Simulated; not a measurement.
This script for vertical spin-state energies of CH5SSn, SMILES [CH3][SnH][SH] with the program through its Python package holds a mistake.

The script, `spin_ch5ssn.py`:
```python
"""Vertical spin-state energies of CH5SSn."""

import dft as az

mol = (
    az.Crystal.molecule()
    .atom("C", (-0.6572, 0.9227, -0.4048))
    .atom("Sn", (1.1708, -0.0301, -0.155))
    .atom("S", (1.0951, -1.2728, 1.8994))
    .atom("H", (-0.8017, 1.6751, 0.4261))
    .atom("H", (-1.5179, 0.2075, -0.4628))
    .atom("H", (-0.6936, 1.5524, -1.3701))
    .atom("H", (1.4623, -1.1255, -1.4863))
    .atom("H", (0.0343, -1.9864, 1.4977))
)

setup = mol.calculation()
setup = setup.basis(gaussian="def2-SVPD")
setup = setup.functional("PBE0")
found = {}
for unpaired in [1, 3]:
    r = setup.spin("collinear", total=unpaired).report
    s = unpaired / 2
    found[unpaired] = r["free_energy_ev"]
    print(f"2S+1 = {unpaired + 1}: E = {found[unpaired]:.5f} eV, <S^2> = {abs(r['mean_field']['state']['spin_squared']):.3f} (pure state {s * (s + 1):.2f})")
lowest = min(found, key=found.get)
for unpaired, e in found.items():
    print(f"multiplicity {unpaired + 1}: {23.060548 * (e - found[lowest]):.1f} kcal/mol above the lowest")
```

```console
$ python spin_ch5ssn.py
Traceback (most recent call last):
  File "spin_ch5ssn.py", line 22, in <module>
    r = setup.spin("collinear", total=unpaired).report
        ^^^^^^^^^^^^^^^^^^^^^^^^^^^^^^^^^^^^^^^^^^^^^^
AttributeError: 'Calculation' object has no attribute 'report'
$ echo $?
1
```

What is wrong, and how is it mended?

The fault: the calculation is never run. Mended:

```diff
--- before
+++ after
@@ -21,3 +21,3 @@
 for unpaired in [1, 3]:
-    r = setup.spin("collinear", total=unpaired).report
+    r = setup.spin("collinear", total=unpaired).run(threads=1, pin="off").report
     s = unpaired / 2
```

The mended script runs so:

```console
$ python spin_ch5ssn.py
2S+1 = 2: E = -17775.81464 eV, <S^2> = 0.752 (pure state 0.75)
2S+1 = 4: E = -17770.69133 eV, <S^2> = 3.757 (pure state 3.75)
multiplicity 2: 0.0 kcal/mol above the lowest
multiplicity 4: 118.1 kcal/mol above the lowest
```

Reading the output:
- Total energies depend on the basis set; only differences at equal settings carry meaning.
- The geometry is a force-field or estimated start, not a minimum of this method, and the basis set is short of its limit. All parts are taken at fixed geometry, without zero-point energy.
- def2 sets replace the cores of elements past krypton by effective core potentials.
- Spin-orbit coupling, which mixes and shifts the spin states of heavy atoms, is left out.
- Timing: 28 s on 1 thread of Arm Neoverse V1 (shared host), peak memory 0.4 GiB.
